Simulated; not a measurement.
# Cs4N3: from a guess to a relaxed structure, part 3 of 4

Where does this trial cell of Cs4N3 go when cell and atoms are let free?

DFT PBE, scalar-relativistic, plane waves, PAW.

## Step 5: Final relaxation

The end of the coarse run is made exact in the group found at a tolerance of 0.06 Å and reduced to its primitive cell.

The input, input.yaml:

```yaml
crystal:
  lattice:
    - [6.2816320743, 0.0, 0.0]
    - [0.0, 6.2816320743, 0.0]
    - [0.0, 0.0, 6.2816320743]
  atoms:
    - { symbol: Cs, position: [0.5, 0.0, 0.0] }
    - { symbol: Cs, position: [0.0, 0.5, 0.0] }
    - { symbol: Cs, position: [0.0, 0.0, 0.5] }
    - { symbol: Cs, position: [0.5, 0.5, 0.5] }
    - { symbol: "N", position: [0.0, 0.5, 0.5], spin: 1.72 }
    - { symbol: "N", position: [0.5, 0.0, 0.5], spin: 1.72 }
    - { symbol: "N", position: [0.5, 0.5, 0.0], spin: 1.72 }
basis:
  ecutwfc: 420
kpoints:
  mp_grid: { grid: [6, 6, 6] }
hamiltonian:
  xc: pbe
scf:
  occupations: { method: gaussian, width: 0.1 }
output:
  forces: true
  stress: true
  eigenvalues: true
  populations: true
magnetization:
  spin_polarized: true
relax:
  adjacent_minimum: "off"
  f_tol: 0.01
  max_steps: 80
  cell: { stress_tol: 0.05 }
```

The run is started by

```
> dft run input.yaml --threads 1 --pin off --max-ram 2048MiB --backend cpu --events-out ev --progress --plain --runs-dir out
```

Standard output:

```text
Warning: RAYON_NUM_THREADS=1 ignored (pool sized by the plan → 1); use --threads N
Engine: dft, aarch64-unknown-linux-gnu
Pseudopotentials: kind: paw
Pseudopotential: Cs, paw, valence charge 9, recommended cutoff 420 eV (normal), Cs.paw
Pseudopotential: N, paw, valence charge 5, recommended cutoff 420 eV (normal), N.paw
Functional definition: PBE
  parameter kappa = 0.804
  parameter beta = 0.06672455060314922
  exchange = pbe_x(kappa = kappa, mu = beta*pi^2/3)
  correlation = pbe_c(beta = beta)
Crystal: 7 atoms, lattice volume = 247.866 Å³
Basis set: ecut = 420 eV, 4945 PW (Γ), exchange–correlation on 90×90×90 points (8 copies of the dense FFT grid, shifted against one another)
Bands: 36, of which v1, the nominal top of the filled ones, is band 26 counted from 1 (25 counted from 0)
Symmetry: 48 space group operations
Space group: Pm-3m (ITA 221), of the structure as read, at distance tolerance 6.3e-5 Å
Magnetic group: BNS 221.92 (UNI 1594), of the structure as read, at distance tolerance 6.3e-5 Å
k-points: 20 of 216
Non-local potential: Cs, projectors of the file, l = 0: 3, l = 1: 2, l = 2: 2, l = 3: 2
Non-local potential: N, projectors of the file, l = 0: 2, l = 1: 2, l = 2: 1
PAW form: soft (Blöchl's): semilocal exchange-correlation on the pseudo side does not see the compensation charge
PAW one-centre angular grid: Cs, 194 points (default); XC on 64 Gauss nodes
PAW one-centre angular grid: N, 110 points (default); XC on 64 Gauss nodes
Initial density: superposition of atomic densities (chi_scale 0.1, normalization cell, long waves kept (reshape's long-wave potential 0.03 eV rms))
Starting moments: Σ|m| = 5.16 μB on 3 of 7 sites
Initial wavefunctions: pseudopotential atomic-orbital guess
Functional: x = pbe(κ = 0.804, μ = 0.2195149727645171), c = pbe(β = 0.06672455060314922)
SCF iter   1: F=—  HF=-23828.003189 eV  |F-HF|=—  |Δ(HF+E_count)|=         —  Δρ=2.05e-2 (↑2.05e-2 ↓1.66e-2)  dr2=3.82e0  dr2_m=2.61e-2  M=5.201 μB ∫|m|=5.507 μB  β_m=1.00  ethr=3.10e-3  ⟨swp⟩=12.7  Hψ=8533  notcnv=0
preconditioner: auto → Kerker (q_TF=auto, 2.096 Å⁻¹)  [metal: Δε(μ)=0.004 eV  Ē_g=9.645 eV  σ=0.100 eV  W_gap=0.02  n_scr=32 (ndim 8)  ℏωp=15.5 eV  f_vac=0.000  D(μ)=6.25/eV (n_scr^D=32)]
spin=Collinear: Kerker preconditioning applied to the charge; magnetization (m = ρ↑ − ρ↓) channel mixes plain (no charge-response kernel on spin).
SCF iter   2: F=—  HF=-23827.413986 eV  |F-HF|=—  |Δ(HF+E_count)|=   5.89e-1  Δρ=8.69e-3 (↑7.44e-3 ↓8.69e-3)  dr2=8.29e-1  dr2_m=7.05e-3  M=5.010 μB ∫|m|=5.402 μB  β_m=0.30  ethr=3.10e-3  ⟨swp⟩=2.0  Hψ=2275  notcnv=0  defer=128
SCF iter   3: F=—  HF=-23827.328461 eV  |F-HF|=—  |Δ(HF+E_count)|=   8.55e-2  Δρ=4.75e-3 (↑3.37e-3 ↓4.75e-3)  dr2=3.52e-1  dr2_m=7.58e-3  M=5.000 μB ∫|m|=5.297 μB  β_m=0.30  ethr=1.63e-3  ⟨swp⟩=2.0  Hψ=1787  notcnv=0  defer=145
SCF iter   4: F=—  HF=-23827.326402 eV  |F-HF|=—  |Δ(HF+E_count)|=   2.06e-3  Δρ=2.81e-3 (↑2.81e-3 ↓1.85e-3)  dr2=8.97e-2  dr2_m=6.12e-3  M=5.002 μB ∫|m|=5.278 μB  β_m=0.30  ethr=6.91e-4  ⟨swp⟩=2.3  Hψ=2460  notcnv=0  defer=151
SCF iter   5: F=—  HF=-23827.334941 eV  |F-HF|=—  |Δ(HF+E_count)|=   8.54e-3  Δρ=2.39e-3 (↑2.39e-3 ↓1.58e-3)  dr2=4.03e-2  dr2_m=4.51e-3  M=5.005 μB ∫|m|=5.287 μB  β_m=0.30  ethr=1.76e-4  ⟨swp⟩=1.9  Hψ=1859  notcnv=0  defer=136
Mixer restart at iter 5: flushing history
spin-set hold released at iteration 5 (site moments contracting): the magnetisation degrees of freedom join the quasi-Newton model from the next iteration; the mixer history was flushed
SCF iter   6: F=—  HF=-23827.339389 eV  |F-HF|=—  |Δ(HF+E_count)|=   4.45e-3  Δρ=1.81e-3 (↑1.81e-3 ↓1.39e-3)  dr2=3.04e-2  dr2_m=3.72e-3  M=5.005 μB ∫|m|=5.288 μB  β_m=0.65  ethr=7.89e-5  ⟨swp⟩=1.0  Hψ=1314  notcnv=0  defer=136
SCF iter   7: F=—  HF=-23827.353173 eV  |F-HF|=—  |Δ(HF+E_count)|=   1.38e-2  Δρ=1.45e-3 (↑4.97e-4 ↓1.45e-3)  dr2=9.29e-3  dr2_m=1.32e-3  M=5.008 μB ∫|m|=5.300 μB  β_m=0.82  ethr=5.96e-5  ⟨swp⟩=2.5  Hψ=2401  notcnv=0  defer=136
SCF iter   8: F=—  HF=-23827.357941 eV  |F-HF|=—  |Δ(HF+E_count)|=   4.77e-3  Δρ=1.01e-3 (↑4.61e-4 ↓1.01e-3)  dr2=6.46e-3  dr2_m=5.12e-4  M=5.007 μB ∫|m|=5.289 μB  β_m=0.91  ethr=1.82e-5  ⟨swp⟩=2.0  Hψ=2325  notcnv=0  defer=136
SCF iter   9: F=—  HF=-23827.359936 eV  |F-HF|=—  |Δ(HF+E_count)|=   1.99e-3  Δρ=2.90e-4 (↑1.30e-4 ↓2.90e-4)  dr2=3.43e-4  dr2_m=4.30e-5  M=5.010 μB ∫|m|=5.281 μB  β_m=0.96  ethr=1.27e-5  ⟨swp⟩=2.0  Hψ=2548  notcnv=0  defer=134
SCF iter  10: F=—  HF=-23827.360202 eV  |F-HF|=—  |Δ(HF+E_count)|=   2.66e-4  Δρ=1.15e-4 (↑5.85e-5 ↓1.15e-4)  dr2=1.27e-4  dr2_m=7.70e-6  M=5.009 μB ∫|m|=5.278 μB  β_m=0.98  ethr=6.72e-7  ⟨swp⟩=2.0  Hψ=2220  notcnv=0  defer=134
SCF iter  11: F=—  HF=-23827.360342 eV  |F-HF|=—  |Δ(HF+E_count)|=   1.40e-4  Δρ=8.93e-5 (↑2.24e-5 ↓8.93e-5)  dr2=2.87e-5  dr2_m=5.58e-6  M=5.009 μB ∫|m|=5.274 μB  β_m=0.99  ethr=2.50e-7  ⟨swp⟩=2.1  Hψ=2104  notcnv=0  defer=134
SCF iter  12: F=—  HF=-23827.360486 eV  |F-HF|=—  |Δ(HF+E_count)|=   1.44e-4  Δρ=3.28e-5 (↑1.36e-5 ↓3.28e-5)  dr2=1.74e-5  dr2_m=5.78e-7  M=5.009 μB ∫|m|=5.272 μB  β_m=0.99  ethr=5.62e-8  ⟨swp⟩=2.1  Hψ=2229  notcnv=0  defer=134
SCF iter  13: F=—  HF=-23827.360483 eV  |F-HF|=—  |Δ(HF+E_count)|=   2.42e-6  Δρ=1.91e-5 (↑6.88e-6 ↓1.91e-5)  dr2=1.16e-6  dr2_m=2.72e-7  M=5.009 μB ∫|m|=5.272 μB  β_m=1.00  ethr=3.41e-8  ⟨swp⟩=2.1  Hψ=2059  notcnv=0  defer=134
iter 14 did not close the SCF: its close was put off until two iterations running show no level that it waits for move by more than its bar (scf_convergence_deferred on its scf_iter line)
SCF iter  14: F=-23827.360483 eV  HF=-23827.360483 eV  |F-HF|=1.28e-7  |Δ(HF+E_count)|=   2.16e-7  Δρ=3.00e-6 (↑1.79e-6 ↓3.00e-6)  dr2=5.95e-8  dr2_m=6.01e-9  M=5.009 μB ∫|m|=5.272 μB  β_m=1.00  ethr=1.96e-10  ⟨swp⟩=11.1  Hψ=7368  notcnv=0
iter 15 did not close the SCF: its close was put off until two iterations running show no level that it waits for move by more than its bar (scf_convergence_deferred on its scf_iter line)
SCF iter  15: F=-23827.360484 eV  HF=-23827.360484 eV  |F-HF|=1.18e-9  |Δ(HF+E_count)|=   1.94e-7  Δρ=1.01e-6 (↑5.64e-7 ↓1.01e-6)  dr2=9.03e-9  dr2_m=7.42e-10  M=5.009 μB ∫|m|=5.272 μB  β_m=1.00  ethr=1.17e-10  ⟨swp⟩=3.0  Hψ=5390  notcnv=0
SCF iter  16: F=-23827.360484 eV  HF=-23827.360484 eV  |F-HF|=7.28e-10  |Δ(HF+E_count)|=   3.29e-9  Δρ=5.02e-7 (↑3.44e-7 ↓5.02e-7)  dr2=2.91e-9  dr2_m=7.56e-11  M=5.009 μB ∫|m|=5.272 μB  ethr=1.77e-11  ⟨swp⟩=1.7  Hψ=4014  notcnv=0
SCF 1 converged in 16 iterations: F = -23827.360484 eV  dr2 = 2.91e-9
relax step   1: F+E_penalty+E_count = -23827.36048351 eV  Δ(F+E_penalty+E_count) = +0.000e0 eV  max|allowed force component| = 1.146e-29 eV/Å  Δτ_max = 0.0000 Å  P = -0.104 GPa  Ω = 247.866 Å³  (16 SCF iters, dr2 threshold 1.00e-7 eV, accepted)
Crystal: 7 atoms, lattice volume = 246.221 Å³
Basis set: ecut = 420 eV, 4801 PW (Γ), exchange–correlation on 90×90×90 points (8 copies of the dense FFT grid, shifted against one another)
Initial density: handed on by an earlier stage of this run
Starting moments: Σ|m| = 5.16 μB on 3 of 7 sites; this step starts from the density that it was given
Initial wavefunctions: those handed on with the density
iter 1 solved again at ethr=1.29e-7 eV; its pass at ethr=3.10e-3 eV (dr2=6.59e-5 eV) is discarded
SCF iter   1: F=—  HF=-23827.362249 eV  |F-HF|=—  |Δ(HF+E_count)|=         —  Δρ=1.13e-4 (↑4.81e-5 ↓1.13e-4)  dr2=4.82e-5  dr2_m=7.62e-6  M=5.009 μB ∫|m|=5.268 μB  β_m=0.30  ethr=1.29e-7  ⟨swp⟩=3.0  Hψ=8402  notcnv=0
preconditioner: auto → Kerker (q_TF=auto, 2.099 Å⁻¹)  [metal: Δε(μ)=0.009 eV  Ē_g=9.661 eV  σ=0.100 eV  W_gap=0.05  n_scr=32 (ndim 8)  ℏωp=15.5 eV  f_vac=0.056  D(μ)=6.50/eV (n_scr^D=32)]
spin=Collinear: Kerker preconditioning applied to the charge; magnetization (m = ρ↑ − ρ↓) channel mixes plain (no charge-response kernel on spin).
SCF iter   2: F=—  HF=-23827.362256 eV  |F-HF|=—  |Δ(HF+E_count)|=   6.52e-6  Δρ=8.75e-5 (↑3.44e-5 ↓8.75e-5)  dr2=2.92e-5  dr2_m=4.92e-6  M=5.009 μB ∫|m|=5.268 μB  β_m=0.65  ethr=9.44e-8  ⟨swp⟩=1.1  Hψ=1442  notcnv=0
SCF iter   3: F=—  HF=-23827.362276 eV  |F-HF|=—  |Δ(HF+E_count)|=   2.05e-5  Δρ=3.13e-5 (↑1.38e-5 ↓3.13e-5)  dr2=1.54e-5  dr2_m=5.32e-7  M=5.009 μB ∫|m|=5.267 μB  β_m=0.76  ethr=5.73e-8  ⟨swp⟩=2.1  Hψ=2167  notcnv=0
SCF iter   4: F=—  HF=-23827.362232 eV  |F-HF|=—  |Δ(HF+E_count)|=   4.41e-5  Δρ=1.22e-5 (↑9.88e-6 ↓1.22e-5)  dr2=7.25e-6  dr2_m=4.94e-8  M=5.009 μB ∫|m|=5.267 μB  β_m=0.88  ethr=3.01e-8  ⟨swp⟩=2.0  Hψ=2197  notcnv=0
SCF iter   5: F=—  HF=-23827.362231 eV  |F-HF|=—  |Δ(HF+E_count)|=   1.44e-6  Δρ=1.23e-5 (↑5.62e-6 ↓1.23e-5)  dr2=7.14e-7  dr2_m=1.17e-7  M=5.009 μB ∫|m|=5.267 μB  β_m=0.94  ethr=1.42e-8  ⟨swp⟩=2.0  Hψ=2253  notcnv=0
SCF iter   6: F=—  HF=-23827.362231 eV  |F-HF|=—  |Δ(HF+E_count)|=   5.64e-7  Δρ=5.03e-6 (↑1.42e-6 ↓5.03e-6)  dr2=1.07e-7  dr2_m=1.45e-8  M=5.009 μB ∫|m|=5.267 μB  β_m=0.97  ethr=1.40e-9  ⟨swp⟩=2.0  Hψ=2314  notcnv=0
SCF iter   7: F=—  HF=-23827.362231 eV  |F-HF|=—  |Δ(HF+E_count)|=   9.48e-8  Δρ=1.86e-6 (↑8.38e-7 ↓1.86e-6)  dr2=4.29e-8  dr2_m=1.51e-9  M=5.009 μB ∫|m|=5.267 μB  β_m=0.99  ethr=2.10e-10  ⟨swp⟩=2.1  Hψ=2314  notcnv=0
SCF iter   8: F=-23827.362231 eV  HF=-23827.362231 eV  |F-HF|=1.39e-9  |Δ(HF+E_count)|=   3.15e-8  Δρ=4.05e-7 (↑4.05e-7 ↓3.84e-7)  dr2=4.59e-9  dr2_m=1.82e-11  M=5.009 μB ∫|m|=5.267 μB  ethr=5.27e-11  ⟨swp⟩=5.7  Hψ=5506  notcnv=0
SCF 2 converged in 8 iterations: F = -23827.362231 eV  dr2 = 4.59e-9
relax step   2: F+E_penalty+E_count = -23827.36223140 eV  Δ(F+E_penalty+E_count) = -1.748e-3 eV  max|allowed force component| = 3.276e-29 eV/Å  Δτ_max = 0.0000 Å  P = -0.013 GPa  Ω = 246.221 Å³  energy of the carried Pulay correction = +1.147e-3 eV  (8 SCF iters, dr2 threshold 2.69e-8 eV, accepted)
Initial wavefunctions: pseudopotential atomic-orbital guess (no wavefunctions were taken with the density)
iter 1 solved again at ethr=1.57e-6 eV; its pass at ethr=3.10e-3 eV (dr2=7.99e-4 eV) is discarded
SCF iter   1: F=—  HF=-23827.361166 eV  |F-HF|=—  |Δ(HF+E_count)|=         —  Δρ=1.24e-5 (↑1.24e-5 ↓4.08e-6)  dr2=1.08e-7  dr2_m=4.57e-8  M=5.009 μB ∫|m|=5.267 μB  β_m=0.30  ethr=1.57e-6  ⟨swp⟩=3.2  Hψ=12021  notcnv=0
eigensolver tolerance schedule: the retry pair's looser diagonalisation over-reported the residual by 7418.52 of it (diagonalisation noise at an unbounded share of the residual, at the tolerance the schedule requests for it); recorded, not acted on — ethr = c·dr2/N_el stays at c = 1.0e-1
preconditioner: auto → Kerker (q_TF=auto, 2.099 Å⁻¹)  [metal: Δε(μ)=0.011 eV  Ē_g=9.661 eV  σ=0.100 eV  W_gap=0.06  n_scr=32 (ndim 8)  ℏωp=15.5 eV  f_vac=0.058  D(μ)=6.50/eV (n_scr^D=32)]
spin=Collinear: Kerker preconditioning applied to the charge; magnetization (m = ρ↑ − ρ↓) channel mixes plain (no charge-response kernel on spin).
SCF iter   2: F=—  HF=-23827.361119 eV  |F-HF|=—  |Δ(HF+E_count)|=   4.63e-5  Δρ=8.70e-6 (↑8.70e-6 ↓2.94e-6)  dr2=4.60e-8  dr2_m=2.14e-8  M=5.009 μB ∫|m|=5.267 μB  β_m=0.58  ethr=2.11e-10  ⟨swp⟩=2.8  Hψ=3019  notcnv=0
SCF iter   3: F=—  HF=-23827.361120 eV  |F-HF|=—  |Δ(HF+E_count)|=   2.82e-7  Δρ=1.56e-6 (↑1.56e-6 ↓1.21e-6)  dr2=1.52e-8  dr2_m=4.97e-10  M=5.009 μB ∫|m|=5.267 μB  β_m=0.64  ethr=9.02e-11  ⟨swp⟩=2.0  Hψ=2327  notcnv=0
SCF iter   4: F=—  HF=-23827.361120 eV  |F-HF|=—  |Δ(HF+E_count)|=   6.07e-9  Δρ=6.71e-7 (↑6.71e-7 ↓4.60e-7)  dr2=1.78e-9  dr2_m=1.86e-10  M=5.009 μB ∫|m|=5.267 μB  β_m=0.67  ethr=2.97e-11  ⟨swp⟩=2.0  Hψ=1826  notcnv=0
SCF iter   5: F=—  HF=-23827.361120 eV  |F-HF|=—  |Δ(HF+E_count)|=   2.32e-9  Δρ=3.41e-7 (↑2.11e-7 ↓3.41e-7)  dr2=1.47e-9  dr2_m=3.52e-11  M=5.009 μB ∫|m|=5.267 μB  β_m=0.84  ethr=3.50e-12  ⟨swp⟩=2.0  Hψ=2317  notcnv=0
SCF iter   6: F=—  HF=-23827.361120 eV  |F-HF|=—  |Δ(HF+E_count)|=  7.46e-10  Δρ=1.70e-7 (↑1.36e-7 ↓1.70e-7)  dr2=3.75e-10  dr2_m=2.26e-12  M=5.009 μB ∫|m|=5.267 μB  β_m=0.92  ethr=2.88e-12  ⟨swp⟩=2.1  Hψ=2467  notcnv=0
SCF iter   7: F=—  HF=-23827.361120 eV  |F-HF|=—  |Δ(HF+E_count)|=    0.00e0  Δρ=6.76e-8 (↑5.50e-8 ↓6.76e-8)  dr2=1.06e-10  dr2_m=2.30e-12  M=5.009 μB ∫|m|=5.267 μB  β_m=0.96  ethr=1.00e-12  ⟨swp⟩=2.1  Hψ=1914  notcnv=0
SCF iter   8: F=-23827.361120 eV  HF=-23827.361120 eV  |F-HF|=1.09e-11  |Δ(HF+E_count)|=  3.64e-12  Δρ=8.38e-8 (↑5.20e-8 ↓8.38e-8)  dr2=3.96e-11  dr2_m=1.52e-12  M=5.009 μB ∫|m|=5.267 μB  ethr=1.00e-12  ⟨swp⟩=5.4  Hψ=4355  notcnv=0
SCF 3 converged in 8 iterations: F = -23827.361120 eV  dr2 = 3.96e-11
relax step   3: F+E_penalty+E_count = -23827.36111976 eV  Δ(F+E_penalty+E_count) = +1.112e-3 eV  max|allowed force component| = 1.890e-29 eV/Å  Δτ_max = 0.0000 Å  P = -0.020 GPa  Ω = 246.221 Å³  stress off target by 2.01e-2 GPa  SCF on the basis re-selected at this cell (its energy is not comparable with the rows above)  (8 SCF iters)
basis re-selected at this cell: Δ(F+E_penalty+E_count) = +1.112e-3 eV, ΔP = -0.007 GPa vs the last step (what re-selecting the basis moved, of the pressure what is left beyond the Pulay correction that the steps carried, after the strain that the cell walked since its last selection, with what the two solves' SCF thresholds leave and, on support functions, any second-order correction that the steps lacked; it is no measure of the basis error at this ecutwfc). This SCF's stress stands 2.01e-2 GPa from its target on what of the cell is left free (relax.cell.stress_tol is 5.00e-2 GPa) and its largest allowed force component is 1.89e-29 eV/Å (relax.f_tol is 1.00e-2 eV/Å): within both
SCF converged after 8 iterations
Magnetization: 5.0091 μB (28.0046 up, 22.9954 down)
Absolute magnetization: 5.2637 μB (∫|ρ↑−ρ↓|, with the PAW one-centre terms)
Spin contamination: 0.1105 ħ² per cell (⟨S²⟩ above its minimum at these occupations)
Per-site moments (μB) at R_I (Å): [(0.026412045697874035, 1.292713359822108), (0.026412045697874264, 1.292713359822108), (0.026412045697874458, 1.292713359822108), (0.08607365540847213, 1.292713359822108), (1.5695694453576372, 1.292713359822108), (1.5695694453576388, 1.292713359822108), (1.5695694453576374, 1.292713359822108)]
Free energy (F): -23827.361120 eV
Harris-Foulkes:  -23827.361120 eV  (|F-HF|=1.09e-11)
Internal energy: -23827.328633 eV  (E = F + TS)
E sigma→0 (E₀):  -23827.344876 eV
Entropy (-TS):   -0.032487 eV (-4.641 meV/atom)
Fermi energy:    5.338556 eV
--- Per-component energies (eV) ---
  E_band       = -206.659300
  E_kinetic    = 941.818253
  E_local      = -1701.720087  (includes V_loc(G=0)·N_el)
  E_nonlocal   = 262.364362
  E_hartree    = 578.406005
  E_xc         = -873.090876
  E_vxc        = -728.687003  (∫ρ·V_xc dr)
  E_paw        = -20645.888889  (= ΣΔE_a)
  E_vpaw       = -137.246973  (= ΣTr[D̂ρ^β])
  E_aug_tail   = 0.000248  (compensation charges beyond the density's cutoff)
  E_ewald      = -2389.217650
  E_smearing   = -0.032487  (= −TS)
  E_closure    = 0.000000  (closes the sum)
  Σ components = -23827.361120   (vs F -23827.361120, Δ=0.00e0)
--- Forces (eV/Å), atoms counted from 1 ---
  atom   1  Cs     0.00000000    -0.00000000     0.00000000
  atom   2  Cs     0.00000000     0.00000000    -0.00000000
  atom   3  Cs    -0.00000000     0.00000000    -0.00000000
  atom   4  Cs     0.00000000    -0.00000000     0.00000000
  atom   5  N     -0.00000000    -0.00000000    -0.00000000
  atom   6  N      0.00000000    -0.00000000     0.00000000
  atom   7  N      0.00000000     0.00000000     0.00000000
  max |Σ_I F_I| component: 5.92e-29 eV/Å
--- Stress (GPa, compression-positive) ---
       -0.020074       0.000000      -0.000000
        0.000000      -0.020074      -0.000000
       -0.000000      -0.000000      -0.020074
  P = ⅓ Tr σ = -0.0201 GPa (-0.201 kbar)
--- Band table (eV; the first three rows and the last of 40) ---
  k-point 0 ↑: bands = ["-17.0095", "-16.9005", "-16.9005", "-16.0670", "-7.6552", "-7.6552", "-7.6140", "-4.3322", "-4.3322", "-4.3322", "-3.7078", "-3.7078", "-3.7078", "-3.6949", "-3.6949", "-3.6949", "-2.9525", "-2.9525", "-2.9525", "3.7473", "3.7473", "3.7473", "4.1025", "4.1025", "4.1025", "4.1099", "4.1099", "4.1099", "5.2829", "7.4613", "7.4613", "7.4613", "8.6318", "9.6862", "9.6862", "9.6862"]
  k-point 1 ↑: bands = ["-17.0024", "-16.9066", "-16.9000", "-16.0672", "-7.6796", "-7.6767", "-7.6397", "-4.3069", "-4.3069", "-4.2710", "-3.7324", "-3.7324", "-3.6884", "-3.6884", "-3.6658", "-3.6341", "-2.9684", "-2.9684", "-2.9053", "3.5632", "3.7400", "3.7400", "3.9207", "3.9221", "4.0886", "4.0886", "4.0973", "4.0973", "5.4685", "7.5454", "7.6633", "7.6633", "8.8126", "9.4104", "9.8562", "9.8562"]
  k-point 2 ↑: bands = ["-16.9843", "-16.9230", "-16.8991", "-16.0677", "-7.7268", "-7.7152", "-7.6923", "-4.2462", "-4.2462", "-4.1671", "-3.8017", "-3.8017", "-3.6636", "-3.6636", "-3.5829", "-3.4838", "-3.0019", "-3.0019", "-2.8126", "3.2317", "3.5656", "3.5804", "3.7269", "3.7269", "4.0637", "4.0637", "4.0711", "4.0711", "5.9007", "7.7840", "8.2172", "8.2172", "8.8725", "8.8738", "9.6556", "9.9267"]
  k-point 19 ↓: bands = ["-16.9130", "-16.9130", "-16.9130", "-15.9990", "-6.0530", "-6.0530", "-6.0530", "-4.6337", "-3.8264", "-3.8264", "-3.3995", "-3.3995", "-3.3995", "-3.2037", "-3.2037", "-3.2037", "-2.5816", "-2.5816", "-2.5816", "4.3942", "4.3942", "4.3942", "4.5708", "4.9065", "4.9065", "4.9065", "5.3519", "5.3519", "7.7658", "7.7658", "7.7658", "8.6218", "10.1409", "11.2023", "11.2023", "11.2023"]
--- Relaxed structure (2 steps of the walk, 2 accepted, 1 SCFs on fresh bases) ---
  F+E_penalty+E_count = -23827.36111976 eV   max|allowed force component| = 1.890e-29 eV/Å   (the final SCF, on the basis selected at the relaxed cell)
  cell:  # Å, volume = 246.2209 Å³
    - [6.267701138531434, -7.222237291452134e-35, -1.2839532962581572e-34]
    - [-7.222237291452134e-35, 6.267701138531434, 0.0]
    - [-1.2839532962581572e-34, 0.0, 6.267701138531434]
  atoms:
    - { symbol: Cs, position: [0.49999999999999994, -7.718276291568738e-48, 5.310783478953193e-48] }
    - { symbol: Cs, position: [-3.870677807420192e-46, 0.49999999999999994, -3.983548633056742e-48] }
    - { symbol: Cs, position: [-3.75451277120781e-46, -3.070652071314572e-48, 0.49999999999999994] }
    - { symbol: Cs, position: [0.49999999999999994, 0.49999999999999994, 0.49999999999999994] }
    - { symbol: N, position: [-1.616661826369916e-46, 0.49999999999999994, 0.49999999999999994] }
    - { symbol: N, position: [0.49999999999999994, 8.987906347980283e-47, 0.49999999999999994] }
    - { symbol: N, position: [0.49999999999999994, 0.49999999999999994, 5.178481625803629e-47] }
--- Löwdin populations: 7 sites ---
  site symbol       q [e]    m [muB]
     0     Cs      8.1855    -0.0304
     1     Cs      8.1855    -0.0304
     2     Cs      8.1855    -0.0304
     3     Cs      8.1924     0.0037
     4      N      5.9027     1.7212
     5      N      5.9027     1.7212
     6      N      5.9027     1.7212
  spilling = 0.010646 (of n_electrons = 51.000000)
```

Run time: 2 min. Hardware: 1 thread of Arm Neoverse V1, shared host; peak memory 0.64 GiB.

Relaxation path:

```csv
step,E - E(step 1) (eV/cell),largest force component (eV/Å),pressure (GPa),volume (Å³)
1,0.0000,0.0000,-0.10,247.87
2,-0.0017,0.0000,-0.01,246.22
3,-0.0006,0.0000,-0.02,246.22
```

Step 1 is the start. Step 3 repeats the geometry before it on a plane-wave basis chosen anew for that cell, so its energy need not be comparable with the rows above.

|  | before | after | change |
| --- | --- | --- | --- |
| a (Å) | 6.282 | 6.268 | -0.2 % |
| b (Å) | 6.282 | 6.268 | -0.2 % |
| c (Å) | 6.282 | 6.268 | -0.2 % |
| volume (Å³/atom) | 35.41 | 35.17 | -0.7 % |
| shortest distance (Å) | 3.141 | 3.134 | -0.2 % |
| space group (0.01 Å) | Pm-3m | Pm-3m | same |

The run keeps the 48 symmetry operations of the start, so it could not have lowered the symmetry.

By site:

| atom | moment in the atom's sphere (μB) | Löwdin electrons |
| --- | --- | --- |
| Cs1 | 0.03 | 8.19 |
| Cs2 | 0.03 | 8.19 |
| Cs3 | 0.03 | 8.19 |
| Cs4 | 0.09 | 8.19 |
| N5 | 1.57 | 5.90 |
| N6 | 1.57 | 5.90 |
| N7 | 1.57 | 5.90 |

The Löwdin counts miss 0.54 of the 51 electrons, which the atomic orbitals do not span, so they are no charges.

(Part 3 of 4 ends here.)
